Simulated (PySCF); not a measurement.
# C₃H₇FOSi: core binding energies at several levels of theory, part 2 of 4

PySCF 2.14.0. Atoms count from 0. Earlier steps stand in the parts before.

## (5) Core holes by ΔSCF: PBE0, X2C

The job: settings as JSON, then the geometry in Å.

```
{"job": {"kind": "xps", "xc": "PBE0"}, "charge": 0, "multiplicity": 1}
O      0.598020    -1.115619     1.811940
C      0.472105    -0.630994     0.710476
Si     1.842101     0.600765     0.085212
C     -0.746946    -0.928140    -0.142810
C     -1.621587     0.295773    -0.326432
F     -0.905583     1.299723    -0.941986
H      1.542272     1.942646     0.663044
H      3.142756     0.106157     0.621199
H      1.901144     0.681974    -1.403361
H     -1.324111    -1.723809     0.354317
H     -0.420360    -1.286993    -1.133888
H     -2.497583     0.060255    -0.952354
H     -1.977708     0.673714     0.646828
```

Method: delta-SCF UKS PBE0, pcX-2 on the ionised atom, pcseg-1 elsewhere, spin-free X2C.

What it wrote:

```text
ground state, core basis on atom 0 (O), 154 functions
  cycle   1  E = -583.18525845  |g| = 8.46e-01
  cycle   2  E = -582.67141963  |g| = 1.82e+00
  cycle   3  E = -583.31698079  |g| = 1.67e-01
  cycle   4  E = -583.32125731  |g| = 9.21e-02
  cycle   5  E = -583.32266489  |g| = 1.57e-02
  cycle   6  E = -583.32270877  |g| = 5.89e-03
  cycle   7  E = -583.32271548  |g| = 1.13e-03
  cycle   8  E = -583.32271712  |g| = 2.18e-04
  E(ground) = -583.32261158 Eh
hole in O 1s of atom 0
  cycle   1  E = -562.73860592  |g| = 2.23e+00
  cycle   2  E = -562.22935107  |g| = 2.18e+00
  cycle   3  E = -563.49959077  |g| = 4.06e-01
  cycle   4  E = -563.54116768  |g| = 2.61e-01
  cycle   5  E = -563.57664173  |g| = 4.96e-02
  cycle   6  E = -563.57754916  |g| = 9.38e-03
  cycle   7  E = -563.57759319  |g| = 3.56e-03
  cycle   8  E = -563.57760104  |g| = 8.47e-04
  cycle   9  E = -563.57760155  |g| = 2.97e-04
  E(ion) = -563.57742547 Eh   <S^2> = 0.7609   hole on atom = 1.000   binding energy = 537.294 eV
ground state, core basis on atom 1 (C), 154 functions
  cycle   1  E = -583.29995842  |g| = 8.45e-02
  cycle   2  E = -583.29747015  |g| = 1.30e-01
  cycle   3  E = -583.30056845  |g| = 2.45e-02
  cycle   4  E = -583.30068218  |g| = 2.82e-03
  cycle   5  E = -583.30068331  |g| = 2.50e-04
  E(ground) = -583.30058095 Eh
hole in C 1s of atom 1
  cycle   1  E = -571.98626677  |g| = 1.51e+00
  cycle   2  E = -569.95294487  |g| = 2.28e+00
  cycle   3  E = -572.26636984  |g| = 7.58e-01
  cycle   4  E = -572.44129899  |g| = 5.24e-01
  cycle   5  E = -572.53311139  |g| = 1.73e-01
  cycle   6  E = -572.54338982  |g| = 6.29e-02
  cycle   7  E = -572.54494560  |g| = 1.31e-02
  cycle   8  E = -572.54509067  |g| = 6.69e-03
  cycle   9  E = -572.54519344  |g| = 4.29e-03
  cycle  10  E = -572.54530633  |g| = 1.85e-03
  cycle  11  E = -572.54532808  |g| = 7.76e-04
  cycle  12  E = -572.54532771  |g| = 2.70e-04
  E(ion) = -572.54517258 Eh   <S^2> = 0.8046   hole on atom = 1.000   binding energy = 292.670 eV
ground state, core basis on atom 2 (Si), 165 functions
  cycle   1  E = -583.35901541  |g| = 2.08e-01
  cycle   2  E = -583.35900893  |g| = 3.47e-02
  cycle   3  E = -583.35883407  |g| = 4.30e-02
  cycle   4  E = -583.35918250  |g| = 1.33e-02
  cycle   5  E = -583.35921329  |g| = 1.66e-03
  cycle   6  E = -583.35921459  |g| = 1.49e-04
  E(ground) = -583.35934675 Eh
hole in Si 1s of atom 2
  cycle   1  E = -514.50096684  |g| = 4.38e+00
  cycle   2  E = -514.89251536  |g| = 1.92e+00
  cycle   3  E = -515.29527975  |g| = 7.98e-01
  cycle   4  E = -515.45767213  |g| = 5.58e-01
  cycle   5  E = -515.57388360  |g| = 1.11e-01
  cycle   6  E = -515.57939587  |g| = 2.80e-02
  cycle   7  E = -515.57978294  |g| = 8.27e-03
  cycle   8  E = -515.57981469  |g| = 2.23e-03
  cycle   9  E = -515.57981615  |g| = 6.06e-04
  cycle  10  E = -515.57981684  |g| = 1.71e-04
  E(ion) = -515.57994776 Eh   <S^2> = 0.7521   hole on atom = 1.000   binding energy = 1844.371 eV
hole in Si 2p of atom 2
  cycle   1  E = -579.11031044  |g| = 1.22e+00
  cycle   2  E = -579.12569356  |g| = 9.66e-01
  cycle   3  E = -579.36452780  |g| = 4.22e-01
  cycle   4  E = -579.43114047  |g| = 1.29e-01
  cycle   5  E = -579.43688030  |g| = 3.74e-02
  cycle   6  E = -579.43759646  |g| = 9.26e-03
  cycle   7  E = -579.43764094  |g| = 1.86e-03
  cycle   8  E = -579.43764160  |g| = 1.01e-03
  cycle   9  E = -579.43764254  |g| = 2.85e-04
  E(ion) = -579.43776664 Eh   <S^2> = 0.7539   hole on atom = 1.002   binding energy = 106.712 eV
  2p3/2 = 106.497 eV   2p1/2 = 107.113 eV
ground state, core basis on atom 3 (C), 154 functions
  cycle   1  E = -583.29601353  |g| = 5.88e-02
  cycle   2  E = -583.29602179  |g| = 1.68e-02
  cycle   3  E = -583.29599127  |g| = 2.14e-02
  cycle   4  E = -583.29608504  |g| = 5.67e-03
  cycle   5  E = -583.29609146  |g| = 5.93e-04
  cycle   6  E = -583.29608960  |g| = 1.33e-04
  E(ground) = -583.29614541 Eh
hole in C 1s of atom 3
  cycle   1  E = -572.04945798  |g| = 1.52e+00
  cycle   2  E = -571.43160524  |g| = 1.82e+00
  cycle   3  E = -572.50260487  |g| = 5.17e-01
  cycle   4  E = -572.54156660  |g| = 4.14e-01
  cycle   5  E = -572.60599594  |g| = 4.79e-02
  cycle   6  E = -572.60667939  |g| = 2.49e-02
  cycle   7  E = -572.60688535  |g| = 3.58e-03
  cycle   8  E = -572.60689328  |g| = 1.54e-03
  cycle   9  E = -572.60689500  |g| = 5.96e-04
  cycle  10  E = -572.60689549  |g| = 1.83e-04
  E(ion) = -572.60691618 Eh   <S^2> = 0.7634   hole on atom = 1.000   binding energy = 290.869 eV
ground state, core basis on atom 4 (C), 154 functions
  cycle   1  E = -583.29856040  |g| = 6.15e-02
  cycle   2  E = -583.29850548  |g| = 2.94e-02
  cycle   3  E = -583.29854595  |g| = 2.62e-02
  cycle   4  E = -583.29866616  |g| = 8.06e-03
  cycle   5  E = -583.29868033  |g| = 7.80e-04
  cycle   6  E = -583.29868000  |g| = 1.50e-04
  E(ground) = -583.29847948 Eh
hole in C 1s of atom 4
  cycle   1  E = -571.98139865  |g| = 1.51e+00
  cycle   2  E = -569.37592436  |g| = 2.49e+00
  cycle   3  E = -572.09462426  |g| = 1.01e+00
  cycle   4  E = -572.46936229  |g| = 3.66e-01
  cycle   5  E = -572.51172803  |g| = 1.74e-01
  cycle   6  E = -572.52180259  |g| = 8.18e-02
  cycle   7  E = -572.52445437  |g| = 1.65e-02
  cycle   8  E = -572.52455359  |g| = 5.33e-03
  cycle   9  E = -572.52456916  |g| = 1.15e-03
  cycle  10  E = -572.52457085  |g| = 5.60e-04
  cycle  11  E = -572.52457147  |g| = 2.10e-04
  E(ion) = -572.52439586 Eh   <S^2> = 0.7652   hole on atom = 1.000   binding energy = 293.178 eV
ground state, core basis on atom 5 (F), 154 functions
  cycle   1  E = -583.34493436  |g| = 1.11e-01
  cycle   2  E = -583.34474630  |g| = 5.00e-02
  cycle   3  E = -583.34478696  |g| = 4.77e-02
  cycle   4  E = -583.34511153  |g| = 1.65e-03
  cycle   5  E = -583.34511187  |g| = 1.03e-03
  cycle   6  E = -583.34511190  |g| = 1.38e-04
  E(ground) = -583.34513195 Eh
hole in F 1s of atom 5
  cycle   1  E = -557.01495588  |g| = 2.60e+00
  cycle   2  E = -555.55497014  |g| = 2.56e+00
  cycle   3  E = -557.00627472  |g| = 1.36e+00
  cycle   4  E = -557.87244579  |g| = 3.55e-01
  cycle   5  E = -557.88512531  |g| = 2.75e-01
  cycle   6  E = -557.91435348  |g| = 6.26e-02
  cycle   7  E = -557.91600498  |g| = 1.06e-02
  cycle   8  E = -557.91605101  |g| = 4.22e-03
  cycle   9  E = -557.91605900  |g| = 5.87e-04
  cycle  10  E = -557.91605859  |g| = 2.22e-04
  E(ion) = -557.91604087 Eh   <S^2> = 0.7554   hole on atom = 1.000   binding energy = 691.961 eV
```

It took 67 s on 1 thread of Arm Neoverse V1, shared host; peak memory 0.8 GiB.

Binding energies by hole, beside the orbital energy of the ground state; the difference holds orbital relaxation and, for a density functional, its self-interaction error:

| hole | stands for | environment | ΔSCF (eV; 2p as the shell's mean) | −ε (eV) | ⟨S²⟩ |
| --- | --- | --- | --- | --- | --- |
| O1s on O0 | O0 | carbonyl oxygen | 537.29 | 523.3 | 0.761 |
| C1s on C1 | C1 | carbonyl carbon | 292.67 | 280.9 | 0.805 |
| Si1s on Si2 | Si2 | silicon bonded to C, 3 H | 1844.37 | 1806.7 | 0.752 |
| Si2p on Si2 | Si2 | silicon bonded to C, 3 H | 106.70 | 99.6 | 0.754 |
| C1s on C3 | C3 | sp3 CH2 α to a carbonyl | 290.87 | 279.1 | 0.763 |
| C1s on C4 | C4 | sp3 CH2 bonded to F | 293.18 | 281.0 | 0.765 |
| F1s on F5 | F5 | fluorine on an sp3 carbon | 691.96 | 674.7 | 0.755 |

With the spin-orbit splitting: Si2 2p3/2 106.50, 2p1/2 107.11 eV. The table gives each 2p level as the mean over the whole 2p shell (two parts 2p3/2, one part 2p1/2), which differs a little from the single hole in the log.

## (6) X-ray photoelectron lines: PBE, X2C

The job, as its differences from that of step 5:

```diff
@@ -1,2 +1,2 @@
-{"job": {"kind": "xps", "xc": "PBE0"}, "charge": 0, "multiplicity": 1}
+{"job": {"kind": "xps", "xc": "PBE"}, "charge": 0, "multiplicity": 1}
 O      0.598020    -1.115619     1.811940
```

Method: delta-SCF UKS PBE, pcX-2 on the ionised atom, pcseg-1 elsewhere, spin-free X2C.

What it wrote:

```text
ground state, core basis on atom 0 (O), 154 functions
  cycle   1  E = -583.13677693  |g| = 9.00e-01
  cycle   2  E = -581.70685896  |g| = 2.63e+00
  cycle   3  E = -583.26211858  |g| = 3.39e-01
  cycle   4  E = -583.28063692  |g| = 2.16e-01
  cycle   5  E = -583.28859388  |g| = 4.48e-02
  cycle   6  E = -583.28901540  |g| = 1.80e-02
  cycle   7  E = -583.28908580  |g| = 3.04e-03
  cycle   8  E = -583.28908792  |g| = 9.45e-04
  cycle   9  E = -583.28908860  |g| = 3.01e-04
  E(ground) = -583.28893744 Eh
hole in O 1s of atom 0
  cycle   1  E = -562.71456869  |g| = 2.25e+00
  cycle   2  E = -560.40982391  |g| = 2.84e+00
  cycle   3  E = -562.89396208  |g| = 1.18e+00
  cycle   4  E = -563.48712647  |g| = 4.45e-01
  cycle   5  E = -563.54077612  |g| = 1.79e-01
  cycle   6  E = -563.55262812  |g| = 6.35e-02
  cycle   7  E = -563.55488948  |g| = 1.00e-02
  cycle   8  E = -563.55492586  |g| = 3.98e-03
  cycle   9  E = -563.55493322  |g| = 1.27e-03
  cycle  10  E = -563.55493422  |g| = 2.39e-04
  E(ion) = -563.55469177 Eh   <S^2> = 0.7589   hole on atom = 1.000   binding energy = 536.996 eV
ground state, core basis on atom 1 (C), 154 functions
  cycle   1  E = -583.26544500  |g| = 1.00e-01
  cycle   2  E = -583.25765662  |g| = 2.11e-01
  cycle   3  E = -583.26595245  |g| = 4.58e-02
  cycle   4  E = -583.26634315  |g| = 1.09e-02
  cycle   5  E = -583.26637750  |g| = 7.24e-04
  cycle   6  E = -583.26637704  |g| = 2.43e-04
  E(ground) = -583.26622500 Eh
hole in C 1s of atom 1
  cycle   1  E = -571.96978844  |g| = 1.52e+00
  cycle   2  E = -568.72794126  |g| = 2.78e+00
  cycle   3  E = -572.02541905  |g| = 1.06e+00
  cycle   4  E = -572.29470711  |g| = 7.80e-01
  cycle   5  E = -572.47354874  |g| = 3.79e-01
  cycle   6  E = -572.52159171  |g| = 1.45e-01
  cycle   7  E = -572.53123169  |g| = 3.73e-02
  cycle   8  E = -572.53186028  |g| = 1.07e-02
  cycle   9  E = -572.53192435  |g| = 2.48e-03
  cycle  10  E = -572.53192932  |g| = 8.71e-04
  cycle  11  E = -572.53193198  |g| = 5.35e-04
  cycle  12  E = -572.53193079  |g| = 2.02e-04
  E(ion) = -572.53171327 Eh   <S^2> = 0.7733   hole on atom = 1.000   binding energy = 292.101 eV
ground state, core basis on atom 2 (Si), 165 functions
  cycle   1  E = -583.32636352  |g| = 2.67e-01
  cycle   2  E = -583.32607281  |g| = 5.83e-02
  cycle   3  E = -583.32413735  |g| = 1.10e-01
  cycle   4  E = -583.32641532  |g| = 3.32e-02
  cycle   5  E = -583.32662012  |g| = 5.65e-03
  cycle   6  E = -583.32662895  |g| = 6.85e-04
  cycle   7  E = -583.32662975  |g| = 2.05e-04
  E(ground) = -583.32678316 Eh
hole in Si 1s of atom 2
  cycle   1  E = -514.50304866  |g| = 4.42e+00
  cycle   2  E = -514.06685506  |g| = 2.51e+00
  cycle   3  E = -514.47591194  |g| = 1.51e+00
  cycle   4  E = -515.29234634  |g| = 8.66e-01
  cycle   5  E = -515.53456738  |g| = 3.40e-01
  cycle   6  E = -515.58672883  |g| = 9.62e-02
  cycle   7  E = -515.59098823  |g| = 3.64e-02
  cycle   8  E = -515.59163753  |g| = 9.98e-03
  cycle   9  E = -515.59166886  |g| = 2.67e-03
  cycle  10  E = -515.59167104  |g| = 7.46e-04
  cycle  11  E = -515.59167197  |g| = 2.21e-04
  E(ion) = -515.59182365 Eh   <S^2> = 0.7516   hole on atom = 1.000   binding energy = 1843.162 eV
hole in Si 2p of atom 2
  cycle   1  E = -579.08827079  |g| = 1.23e+00
  cycle   2  E = -578.55518161  |g| = 1.48e+00
  cycle   3  E = -579.09474881  |g| = 8.66e-01
  cycle   4  E = -579.39857724  |g| = 2.19e-01
  cycle   5  E = -579.41142255  |g| = 1.17e-01
  cycle   6  E = -579.41872748  |g| = 3.52e-02
  cycle   7  E = -579.41934199  |g| = 9.32e-03
  cycle   8  E = -579.41937114  |g| = 3.65e-03
  cycle   9  E = -579.41937613  |g| = 8.17e-04
  cycle  10  E = -579.41937711  |g| = 3.18e-04
  E(ion) = -579.41952106 Eh   <S^2> = 0.7524   hole on atom = 1.002   binding energy = 106.322 eV
  2p3/2 = 106.103 eV   2p1/2 = 106.726 eV
ground state, core basis on atom 3 (C), 154 functions
  cycle   1  E = -583.26188270  |g| = 7.37e-02
  cycle   2  E = -583.26179658  |g| = 2.93e-02
  cycle   3  E = -583.26159363  |g| = 4.37e-02
  cycle   4  E = -583.26195869  |g| = 1.77e-02
  cycle   5  E = -583.26202005  |g| = 2.19e-03
  cycle   6  E = -583.26202226  |g| = 3.88e-04
  E(ground) = -583.26205464 Eh
hole in C 1s of atom 3
  cycle   1  E = -572.02910863  |g| = 1.53e+00
  cycle   2  E = -570.43000805  |g| = 2.43e+00
  cycle   3  E = -572.32065579  |g| = 8.12e-01
  cycle   4  E = -572.36433355  |g| = 7.49e-01
  cycle   5  E = -572.58250689  |g| = 1.33e-01
  cycle   6  E = -572.58700898  |g| = 8.31e-02
  cycle   7  E = -572.58927190  |g| = 1.16e-02
  cycle   8  E = -572.58932950  |g| = 3.96e-03
  cycle   9  E = -572.58933814  |g| = 8.12e-04
  cycle  10  E = -572.58933670  |g| = 2.52e-04
  E(ion) = -572.58932480 Eh   <S^2> = 0.7609   hole on atom = 1.000   binding energy = 290.420 eV
ground state, core basis on atom 4 (C), 154 functions
  cycle   1  E = -583.26489138  |g| = 7.60e-02
  cycle   2  E = -583.26459387  |g| = 4.78e-02
  cycle   3  E = -583.26456757  |g| = 4.98e-02
  cycle   4  E = -583.26495834  |g| = 1.99e-02
  cycle   5  E = -583.26503885  |g| = 2.58e-03
  cycle   6  E = -583.26504081  |g| = 4.37e-04
  E(ground) = -583.26475161 Eh
hole in C 1s of atom 4
  cycle   1  E = -571.96386041  |g| = 1.52e+00
  cycle   2  E = -568.49827064  |g| = 2.87e+00
  cycle   3  E = -569.04210842  |g| = 2.28e+00
  cycle   4  E = -572.35742615  |g| = 6.34e-01
  cycle   5  E = -572.33686963  |g| = 6.61e-01
  cycle   6  E = -572.48820691  |g| = 2.30e-01
  cycle   7  E = -572.50873829  |g| = 4.20e-02
  cycle   8  E = -572.50964670  |g| = 1.41e-02
  cycle   9  E = -572.50973568  |g| = 3.18e-03
  cycle  10  E = -572.50973799  |g| = 1.60e-03
  cycle  11  E = -572.50974056  |g| = 5.15e-04
  cycle  12  E = -572.50974028  |g| = 1.01e-04
  E(ion) = -572.50948432 Eh   <S^2> = 0.7627   hole on atom = 1.000   binding energy = 292.666 eV
ground state, core basis on atom 5 (F), 154 functions
  cycle   1  E = -583.31116620  |g| = 1.39e-01
  cycle   2  E = -583.31038934  |g| = 8.36e-02
  cycle   3  E = -583.31016909  |g| = 9.24e-02
  cycle   4  E = -583.31140946  |g| = 8.26e-03
  cycle   5  E = -583.31142033  |g| = 1.70e-03
  cycle   6  E = -583.31142168  |g| = 2.50e-04
  E(ground) = -583.31141968 Eh
hole in F 1s of atom 5
  cycle   1  E = -556.98761355  |g| = 2.61e+00
  cycle   2  E = -554.82562459  |g| = 2.90e+00
  cycle   3  E = -555.42913603  |g| = 2.04e+00
  cycle   4  E = -557.83513481  |g| = 3.89e-01
  cycle   5  E = -557.84658272  |g| = 3.03e-01
  cycle   6  E = -557.88453174  |g| = 1.38e-01
  cycle   7  E = -557.89094636  |g| = 4.96e-02
  cycle   8  E = -557.89202061  |g| = 8.46e-03
  cycle   9  E = -557.89204867  |g| = 1.54e-03
  cycle  10  E = -557.89205067  |g| = 5.10e-04
  cycle  11  E = -557.89204977  |g| = 1.15e-04
  E(ion) = -557.89198738 Eh   <S^2> = 0.7544   hole on atom = 1.000   binding energy = 691.698 eV
```

Wall time 34 s (1 thread of Arm Neoverse V1, shared host); peak memory 0.68 GiB.

The holes in one table. −ε is the ground-state orbital energy:

| hole | stands for | environment | ΔSCF (eV; 2p as the shell's mean) | −ε (eV) | ⟨S²⟩ |
| --- | --- | --- | --- | --- | --- |
| O1s on O0 | O0 | carbonyl oxygen | 537.00 | 510.8 | 0.759 |
| C1s on C1 | C1 | carbonyl carbon | 292.10 | 271.5 | 0.773 |
| Si1s on Si2 | Si2 | silicon bonded to C, 3 H | 1843.16 | 1783.5 | 0.752 |
| Si2p on Si2 | Si2 | silicon bonded to C, 3 H | 106.31 | 94.1 | 0.752 |
| C1s on C3 | C3 | sp3 CH2 α to a carbonyl | 290.42 | 269.8 | 0.761 |
| C1s on C4 | C4 | sp3 CH2 bonded to F | 292.67 | 271.6 | 0.763 |
| F1s on F5 | F5 | fluorine on an sp3 carbon | 691.70 | 660.7 | 0.754 |

With the spin-orbit splitting: Si2 2p3/2 106.10, 2p1/2 106.73 eV. The table gives each 2p level as the mean over the whole 2p shell (two parts 2p3/2, one part 2p1/2), which differs a little from the single hole in the log.

(Continued in part 3 of 4.)
